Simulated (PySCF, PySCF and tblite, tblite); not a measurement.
# C₆H₂F₂O: telling isomers apart by computed NMR, part 2 of 4

PySCF and tblite. Atoms count from 0.

## 8. GFN2-xTB relaxation, isomer C, conformer 1

The job: settings as JSON, then the geometry in Å.

```
{"job": {"xc": "GFN2-xTB", "basis": "xTB", "kind": "relax"}, "charge": 0, "multiplicity": 1}
C      2.280500    -0.615300    -0.481400
C      1.306700    -0.016200    -0.076900
C      0.186000     0.682100     0.426700
C      0.365600     1.937600     0.746400
O      0.537400     3.053500     1.062100
C     -1.134500     0.079900     0.554800
F     -2.113300     0.880700     1.035200
C     -1.465300    -1.170200     0.263800
F     -0.610900    -2.094800    -0.225800
H      3.117900    -1.141200    -0.843100
H     -2.464600    -1.593400     0.372200
```

Output:

```text
step      E/eV     max force
  0    -741.65767    2.362
  1    -741.52974    5.981
  2    -741.70264    0.539
  3    -741.70603    0.457
  4    -741.70952    0.282
  5    -741.71133    0.476
  6    -741.71383    0.095
  7    -741.71413    0.064
  8    -741.71459    0.087
  9    -741.71499    0.104
 10    -741.71540    0.085
 11    -741.71565    0.056
 12    -741.71587    0.050
 13    -741.71610    0.064
 14    -741.71630    0.051
 15    -741.71641    0.033
 16    -741.71641    0.034
 17    -741.71644    0.039
 18    -741.71647    0.028
 19    -741.71649    0.018
 20    -741.71651    0.020
 21    -741.71655    0.057
 22    -741.71659    0.046
 23    -741.71663    0.030
 24    -741.71671    0.016
 25    -741.71673    0.017
 26    -741.71679    0.015
 27    -741.71683    0.013
 28    -741.71685    0.011
 29    -741.71687    0.011
 30    -741.71688    0.011
 31    -741.71689    0.010
 32    -741.71690    0.005
 33    -741.71690    0.005
 34    -741.71691    0.005
 35    -741.71691    0.006
 36    -741.71692    0.005
 37    -741.71692    0.003
```

The energy fell by 0.059 eV, and the atoms moved 0.03 Å (root mean square).

GFN2-xTB relaxation, isomer C, conformer 2:

The job: settings as JSON, then the geometry in Å.

```
{"job": {"xc": "GFN2-xTB", "basis": "xTB", "kind": "relax"}, "charge": 0, "multiplicity": 1}
C      2.850600     0.131800    -0.109700
C      1.661100    -0.062000     0.021300
C      0.279700    -0.306100     0.198600
C     -0.065500    -1.344600     0.879200
O     -0.359800    -2.305200     1.522700
C     -0.689300     0.607400    -0.400000
F     -0.167000     1.656400    -1.091800
C     -2.009400     0.535200    -0.333400
F     -2.671400    -0.449400     0.310000
H      3.881300     0.311500    -0.228200
H     -2.704800     1.227700    -0.794700
```

Output:

```text
step      E/eV     max force
  0    -741.56890    5.216
  1    -741.06426   14.611
  2    -741.68267    1.099
  3    -741.69172    0.486
  4    -741.69534    0.514
  5    -741.69694    0.550
  6    -741.70036    0.297
  7    -741.70226    0.115
  8    -741.70315    0.119
  9    -741.70433    0.147
 10    -741.70596    0.120
 11    -741.70746    0.110
 12    -741.70834    0.078
 13    -741.70873    0.052
 14    -741.70891    0.043
 15    -741.70904    0.037
 16    -741.70904    0.037
 17    -741.70908    0.046
 18    -741.70919    0.050
 19    -741.70922    0.037
 20    -741.70924    0.017
 21    -741.70927    0.035
 22    -741.70927    0.054
 23    -741.70929    0.011
 24    -741.70930    0.010
 25    -741.70931    0.019
 26    -741.70931    0.014
 27    -741.70932    0.010
 28    -741.70933    0.014
 29    -741.70934    0.026
 30    -741.70936    0.026
 31    -741.70937    0.015
 32    -741.70937    0.004
 33    -741.70938    0.006
 34    -741.70938    0.012
 35    -741.70938    0.014
 36    -741.70939    0.009
 37    -741.70939    0.004
```

Gain 0.140 eV; displacement 0.04 Å root mean square.

## 9. Shieldings, isomer C, conformer 1: PBE0/pcSseg-1 in cyclohexane

The job: settings as JSON, then the geometry in Å.

```
{"job": {"xc": "PBE0", "basis": "pcSseg-1", "solvent": "cyclohexane", "kind": "nmr", "pop": false}, "charge": 0, "multiplicity": 1}
C      2.259710    -0.596615    -0.472990
C      1.300884    -0.007110    -0.060364
C      0.169432     0.701978     0.429627
C      0.366467     1.960566     0.763388
O      0.590787     3.058261     1.042403
C     -1.125838     0.054410     0.547238
F     -2.108092     0.851309     1.025116
C     -1.465977    -1.199387     0.250859
F     -0.595473    -2.094105    -0.229359
H      3.078598    -1.140607    -0.836921
H     -2.465072    -1.586029     0.374972
```

Output:

```text
coarse grid: 11016 points
cycle   1  E = -503.7963146142  dE =  1.755e+00  |g| = 8.559e-01  |ddm| = 3.713e+00
cycle   2  E = -503.4130898696  dE =  3.832e-01  |g| = 1.684e+00  |ddm| = 1.955e+00
cycle   3  E = -503.9184078782  dE = -5.053e-01  |g| = 2.705e-01  |ddm| = 1.336e+00
cycle   4  E = -503.9329041520  dE = -1.450e-02  |g| = 8.868e-02  |ddm| = 2.721e-01
cycle   5  E = -503.9343550915  dE = -1.451e-03  |g| = 2.562e-02  |ddm| = 7.522e-02
cycle   6  E = -503.9344706100  dE = -1.155e-04  |g| = 1.124e-02  |ddm| = 2.758e-02
cycle   7  E = -503.9345003389  dE = -2.973e-05  |g| = 2.766e-03  |ddm| = 9.818e-03
cycle   8  E = -503.9345018446  dE = -1.506e-06  |g| = 7.605e-04  |ddm| = 2.750e-03
final grid: 112408 points
cycle   9  E = -504.0136069235  dE = -2.206e-05  |g| = 1.177e-02  |ddm| = 5.748e-02
cycle  10  E = -504.0135177745  dE =  8.915e-05  |g| = 2.483e-02  |ddm| = 2.469e-02
cycle  11  E = -504.0136325707  dE = -1.148e-04  |g| = 2.135e-03  |ddm| = 1.671e-02
cycle  12  E = -504.0136334384  dE = -8.677e-07  |g| = 5.033e-04  |ddm| = 1.821e-03
cycle  13  E = -504.0136334853  dE = -4.683e-08  |g| = 2.310e-04  |ddm| = 5.426e-04
cycle  14  E = -504.0136334971  dE = -1.178e-08  |g| = 7.902e-05  |ddm| = 2.061e-04
cycle  15  E = -504.0136334982  dE = -1.168e-09  |g| = 1.101e-05  |ddm| = 6.536e-05
cycle  16  E = -504.0136334982  dE = -2.103e-11  |g| = 4.824e-06  |ddm| = 1.348e-05
converged SCF energy = -504.0136334982

GIAO shielding tensors (ppm)
atom      isotropic    diamagn.    paramagn.     s11        s22        s33       span
  0 C       82.910     259.518    -176.607     14.307     30.865    203.559    189.251
  1 C      120.132     246.147    -126.015     22.256     40.325    297.816    275.561
  2 C      153.219     260.004    -106.785    137.572    153.873    168.211     30.639
  3 C      -25.432     259.760    -285.191    -86.707    -54.775     65.187    151.894
  4 O      -98.373     399.862    -498.235   -228.400   -179.433    112.713    341.113
  5 C       37.683     246.335    -208.651    -40.925     66.096     87.877    128.802
  6 F      349.262     471.948    -122.686    301.807    365.346    380.634     78.827
  7 C       36.611     246.583    -209.972    -32.730     60.073     82.491    115.221
  8 F      355.847     475.071    -119.224    267.642    343.533    456.365    188.723
  9 H       28.188      33.858      -5.669     23.916     24.373     36.275     12.359
 10 H       24.076      26.766      -2.690     21.891     23.851     26.485      4.594
```

It took 64 s on 1 thread of Intel Xeon at 2.50GHz, shared host; peak memory 0.86 GiB.

This run: HOMO -6.53 eV, LUMO -1.96 eV; dipole 0.54 D.

## 10. Shieldings, isomer C, conformer 2: PBE0/pcSseg-1 in cyclohexane

The job: settings as JSON, then the geometry in Å.

```
{"job": {"xc": "PBE0", "basis": "pcSseg-1", "solvent": "cyclohexane", "kind": "nmr", "pop": false}, "charge": 0, "multiplicity": 1}
C      2.824827     0.129490    -0.106257
C      1.656227    -0.090581     0.046521
C      0.257116    -0.298753     0.192842
C     -0.108028    -1.355091     0.890500
O     -0.339326    -2.298231     1.513571
C     -0.684082     0.631593    -0.413615
F     -0.141313     1.653815    -1.091091
C     -2.012602     0.546870    -0.348380
F     -2.580850    -0.470173     0.325364
H      3.846389     0.322858    -0.240428
H     -2.712933     1.230873    -0.794989
```

Output:

```text
coarse grid: 11016 points
cycle   1  E = -503.7980046582  dE =  1.760e+00  |g| = 8.511e-01  |ddm| = 3.625e+00
cycle   2  E = -503.4148331401  dE =  3.832e-01  |g| = 1.683e+00  |ddm| = 2.081e+00
cycle   3  E = -503.9189376009  dE = -5.041e-01  |g| = 2.679e-01  |ddm| = 1.431e+00
cycle   4  E = -503.9330253167  dE = -1.409e-02  |g| = 9.216e-02  |ddm| = 2.717e-01
cycle   5  E = -503.9346193286  dE = -1.594e-03  |g| = 2.343e-02  |ddm| = 7.923e-02
cycle   6  E = -503.9347045463  dE = -8.522e-05  |g| = 1.215e-02  |ddm| = 2.604e-02
cycle   7  E = -503.9347410685  dE = -3.652e-05  |g| = 2.462e-03  |ddm| = 1.094e-02
cycle   8  E = -503.9347422367  dE = -1.168e-06  |g| = 6.466e-04  |ddm| = 2.349e-03
final grid: 112408 points
cycle   9  E = -504.0144049390  dE = -1.854e-05  |g| = 1.226e-02  |ddm| = 4.892e-02
cycle  10  E = -504.0143089528  dE =  9.599e-05  |g| = 2.585e-02  |ddm| = 2.618e-02
cycle  11  E = -504.0144327310  dE = -1.238e-04  |g| = 2.208e-03  |ddm| = 1.791e-02
cycle  12  E = -504.0144336826  dE = -9.516e-07  |g| = 5.128e-04  |ddm| = 1.919e-03
cycle  13  E = -504.0144337313  dE = -4.869e-08  |g| = 2.389e-04  |ddm| = 5.500e-04
cycle  14  E = -504.0144337440  dE = -1.267e-08  |g| = 7.827e-05  |ddm| = 2.092e-04
cycle  15  E = -504.0144337451  dE = -1.130e-09  |g| = 1.064e-05  |ddm| = 6.160e-05
cycle  16  E = -504.0144337452  dE = -2.342e-11  |g| = 4.378e-06  |ddm| = 1.451e-05
converged SCF energy = -504.0144337452

GIAO shielding tensors (ppm)
atom      isotropic    diamagn.    paramagn.     s11        s22        s33       span
  0 C       82.738     256.469    -173.731     11.939     32.713    203.562    191.623
  1 C      119.669     246.319    -126.650     20.937     40.253    297.816    276.879
  2 C      156.649     261.610    -104.961    140.207    158.651    171.087     30.880
  3 C      -25.942     261.348    -287.290    -89.615    -56.517     68.306    157.921
  4 O      -97.395     400.792    -498.187   -213.813   -178.647    100.277    314.090
  5 C       35.158     243.519    -208.361    -41.917     61.274     86.118    128.035
  6 F      352.998     472.581    -119.583    305.139    358.502    395.354     90.215
  7 C       36.759     249.458    -212.699    -34.493     60.069     84.700    119.193
  8 F      344.238     474.546    -130.307    235.323    359.216    438.175    202.852
  9 H       28.184      32.713      -4.529     23.869     24.432     36.251     12.382
 10 H       23.857      27.536      -3.679     21.887     23.504     26.181      4.293
```

It took 55 s on 1 thread of Intel Xeon at 2.50GHz, shared host; peak memory 0.86 GiB.

This run: HOMO -6.50 eV, LUMO -1.88 eV; dipole 0.66 D.

## 11. The ensemble, isomer C: properties at PBE0/pcSseg-1 in cyclohexane

The job: settings as JSON, then the geometry in Å.

```
{"job": {"study": "conf", "smiles": "C#CC(=C=O)/C(F)=C\\F", "search": {"seed": 5370, "n_embed": 60, "ff_keep": 14, "window": 2.5, "nmax": 4, "temps": [250, 298.15, 350], "t_ref": 298.15, "order": 0.0005}, "level": {"nmr": {"xc": "PBE0", "basis": "pcSseg-1", "solvent": "cyclohexane"}}, "kind": "conf"}, "charge": 0, "multiplicity": 1}
C      2.824827     0.129490    -0.106257
C      1.656227    -0.090581     0.046521
C      0.257116    -0.298753     0.192842
C     -0.108028    -1.355091     0.890500
O     -0.339326    -2.298231     1.513571
C     -0.684082     0.631593    -0.413615
F     -0.141313     1.653815    -1.091091
C     -2.012602     0.546870    -0.348380
F     -2.580850    -0.470173     0.325364
H      3.846389     0.322858    -0.240428
H     -2.712933     1.230873    -0.794989
```

Output:

```text
conformer  sym    E(xTB)   E(DFT)   G(298.15 K)  weight  dipole/D
    1     Cs      0.000    0.475    0.469   0.3117    0.543
    2     Cs      0.174    0.000    0.000   0.6883    0.664

mean shielding (ppm) by class
class atoms           250 K   298.15 K      350 K
  0 C  0             82.786     82.792     82.797
  1 C  1            119.797    119.813    119.826
  2 C  2              155.7     155.58    155.481
  3 C  3            -25.801    -25.783    -25.768
  4 O  4            -97.665    -97.699    -97.728
  5 C  5             35.856     35.945     36.018
  6 F  6            351.965    351.834    351.726
  7 C  7             36.718     36.713     36.708
  8 F  8            347.449    347.856     348.19
  9 H  9             28.185     28.185     28.186
 10 H  10            23.918     23.925     23.932
```

The search (ETKDG and KDG, MMFF94s, GFN2-xTB) embedded 60 structures, kept 2 distinct ones after the force field and 2 after xTB; 2 were carried on (window 2.5 kcal/mol at the search's own energies). Energies: PBE0/pcSseg-1 in cyclohexane with D3(BJ).

The conformers at 298 K:

```csv
no.,group,mirror pair,ΔE xTB,ΔE DFT,ΔG,weight (%),μ (D),C1–C2–C5–F6 (°),"A, B, C (GHz)"
1,Cs,no,0.00,0.47,0.47,31.2,0.54,-180,"2.11, 1.46, 0.86"
2,Cs,no,0.17,0.00,0.00,68.8,0.66,0,"2.07, 1.54, 0.88"
```

Energies in kcal/mol. ΔG holds xTB vibrations and rotation, symmetry numbers and mirror pairs.

Weights (%) by temperature:

```csv
no.,250 K,298 K,350 K
2,72.3,68.8,66.0
1,27.7,31.2,34.0
```

Other ways of weighting, at the same temperature:

```csv
scheme,2,1,mean μ (D)
DFT free energy,69,31,0.63
"DFT energy, symmetry counted",69,31,0.63
DFT energy alone,69,31,0.63
"xTB energy, symmetry counted",43,57,0.59
xTB free energy,42,58,0.59
lowest conformer only,100,0,0.66
equal weights,50,50,0.60
```

Shifts against references run at the same level ($^{17}$O H2O 339.7, $^{19}$F CFCl3 172.4, $^{13}$C TMS 187.3, $^{1}$H TMS 31.71 ppm of shielding), by class of atoms, at 298 K:

```csv
atoms,environment,no. 2,no. 1,average
C3,central carbon of a ketene,213.2,212.7,213.1
C5,fully substituted alkene carbon,152.1,149.6,151.3
C7,alkene CH,150.5,150.7,150.6
C0,terminal alkyne carbon,104.5,104.4,104.5
C1,alkyne carbon,67.6,67.2,67.5
C2,terminal carbon of a ketene,30.6,34.1,31.7
H10,hydrogen on an alkene CH,7.85,7.63,7.78
H9,hydrogen on a terminal alkyne carbon,3.52,3.52,3.52
O4,carbonyl oxygen,437.1,438.0,437.4
F8,vinylic fluorine,-171.8,-183.4,-175.4
F6,vinylic fluorine,-180.6,-176.8,-179.4
```

## 12. GFN2-xTB relaxation, isomer D, conformer 1

The job: settings as JSON, then the geometry in Å.

```
{"job": {"xc": "GFN2-xTB", "basis": "xTB", "kind": "relax"}, "charge": 0, "multiplicity": 1}
C      3.908000    -0.186900    -0.103900
C      2.700500    -0.276100    -0.042400
C      1.182600    -0.408000     0.061000
C     -0.021800    -0.492000     0.119900
C     -1.460300    -0.613300     0.221800
O     -2.002900    -1.672800    -0.089800
C     -2.197300     0.623400     0.676300
F     -1.983000     1.694300    -0.136100
F     -1.800100     1.017000     1.924500
H      4.954900    -0.100200    -0.161300
H     -3.275300     0.417300     0.709000
```

Output:

```text
step      E/eV     max force
  0    -740.44897    4.748
  1    -740.65589    5.602
  2    -740.92850    1.702
  3    -740.99441    1.026
  4    -741.01672    2.457
  5    -741.04324    0.873
  6    -741.05384    0.503
  7    -741.06306    0.341
  8    -741.07048    0.295
  9    -741.07322    0.163
 10    -741.07557    0.170
 11    -741.07686    0.121
 12    -741.07766    0.084
 13    -741.07825    0.069
 14    -741.07878    0.080
 15    -741.07925    0.074
 16    -741.07984    0.084
 17    -741.08070    0.087
 18    -741.08166    0.094
 19    -741.08235    0.072
 20    -741.08273    0.056
 21    -741.08302    0.046
 22    -741.08331    0.058
 23    -741.08358    0.061
 24    -741.08384    0.052
 25    -741.08414    0.057
 26    -741.08450    0.053
 27    -741.08482    0.045
 28    -741.08501    0.037
 29    -741.08501    0.037
 30    -741.08505    0.057
 31    -741.08521    0.045
 32    -741.08537    0.066
 33    -741.08539    0.103
 34    -741.08550    0.042
 35    -741.08563    0.052
 36    -741.08584    0.093
 37    -741.08613    0.076
 38    -741.08637    0.049
 39    -741.08663    0.042
 40    -741.08689    0.068
 41    -741.08708    0.055
 42    -741.08720    0.028
 43    -741.08729    0.032
 44    -741.08737    0.037
 45    -741.08748    0.031
 46    -741.08762    0.040
 47    -741.08781    0.039
 48    -741.08799    0.036
 49    -741.08812    0.036
 50    -741.08822    0.027
 51    -741.08833    0.037
 52    -741.08845    0.043
 53    -741.08861    0.042
 54    -741.08880    0.050
 55    -741.08904    0.044
 56    -741.08929    0.041
 57    -741.08951    0.033
 58    -741.08964    0.029
 59    -741.08970    0.019
 60    -741.08973    0.014
 61    -741.08974    0.011
 62    -741.08975    0.008
 63    -741.08976    0.009
 64    -741.08976    0.009
 65    -741.08977    0.005
 66    -741.08977    0.002
```

Gain 0.641 eV; displacement 0.15 Å root mean square.

## 13. Shieldings, isomer D, conformer 1: PBE0/pcSseg-1 in cyclohexane

The job: settings as JSON, then the geometry in Å.

```
{"job": {"xc": "PBE0", "basis": "pcSseg-1", "solvent": "cyclohexane", "kind": "nmr", "pop": false}, "charge": 0, "multiplicity": 1}
C      3.726749    -0.117756    -0.067615
C      2.530327    -0.262296    -0.012378
C      1.189415    -0.421250     0.049493
C     -0.013622    -0.580089     0.100167
C     -1.421150    -0.695609     0.181987
O     -2.081482    -1.667110    -0.081049
C     -2.093538     0.619011     0.670779
F     -1.795039     1.638184    -0.167802
F     -1.616516     0.965276     1.888778
H      4.767341     0.008436    -0.115335
H     -3.187063     0.515875     0.731949
```

Output:

```text
coarse grid: 11016 points
cycle   1  E = -503.7407129997  dE =  1.686e+00  |g| = 1.013e+00  |ddm| = 3.793e+00
cycle   2  E = -503.2126580554  dE =  5.281e-01  |g| = 1.970e+00  |ddm| = 2.766e+00
cycle   3  E = -503.9169280076  dE = -7.043e-01  |g| = 2.426e-01  |ddm| = 2.041e+00
cycle   4  E = -503.9265630397  dE = -9.635e-03  |g| = 1.137e-01  |ddm| = 2.821e-01
cycle   5  E = -503.9286988444  dE = -2.136e-03  |g| = 2.855e-02  |ddm| = 9.779e-02
cycle   6  E = -503.9288446137  dE = -1.458e-04  |g| = 1.537e-02  |ddm| = 3.262e-02
cycle   7  E = -503.9289086809  dE = -6.407e-05  |g| = 3.151e-03  |ddm| = 1.316e-02
cycle   8  E = -503.9289105721  dE = -1.891e-06  |g| = 8.330e-04  |ddm| = 3.227e-03
final grid: 112408 points
cycle   9  E = -504.0080600608  dE = -1.970e-05  |g| = 1.164e-02  |ddm| = 9.605e-02
cycle  10  E = -504.0079854274  dE =  7.463e-05  |g| = 2.331e-02  |ddm| = 2.763e-02
cycle  11  E = -504.0080853332  dE = -9.991e-05  |g| = 1.581e-03  |ddm| = 1.923e-02
cycle  12  E = -504.0080857748  dE = -4.415e-07  |g| = 4.567e-04  |ddm| = 1.419e-03
cycle  13  E = -504.0080858054  dE = -3.064e-08  |g| = 2.406e-04  |ddm| = 5.561e-04
cycle  14  E = -504.0080858197  dE = -1.435e-08  |g| = 8.049e-05  |ddm| = 2.277e-04
cycle  15  E = -504.0080858212  dE = -1.443e-09  |g| = 1.278e-05  |ddm| = 7.052e-05
cycle  16  E = -504.0080858212  dE = -3.445e-11  |g| = 6.242e-06  |ddm| = 1.634e-05
converged SCF energy = -504.0080858212

GIAO shielding tensors (ppm)
atom      isotropic    diamagn.    paramagn.     s11        s22        s33       span
  0 C       93.134     261.499    -168.365     15.428     29.362    234.612    219.184
  1 C      115.334     247.777    -132.443     26.461     28.171    291.369    264.908
  2 C       90.707     245.398    -154.691     32.383     34.014    205.723    173.340
  3 C      116.924     259.104    -142.179     20.656     30.018    300.099    279.443
  4 C        3.481     250.969    -247.487    -88.109      9.023     89.530    177.639
  5 O     -354.748     397.051    -751.799   -953.325   -483.638    372.720   1326.045
  6 C       67.869     237.250    -169.381     55.683     65.116     82.808     27.125
  7 F      307.513     475.288    -167.775    213.282    337.327    371.930    158.648
  8 F      307.564     474.311    -166.747    213.390    337.403    371.899    158.509
  9 H       28.986      33.305      -4.319     24.353     24.491     38.115     13.761
 10 H       25.701      26.084      -0.383     22.792     24.563     29.750      6.958
```

Wall time 48 s (1 thread of Intel Xeon at 2.50GHz, shared host); peak memory 0.98 GiB.

Key values: HOMO -8.24 eV, LUMO -3.03 eV; dipole 2.73 D.

(Part 2 of 4 ends here.)
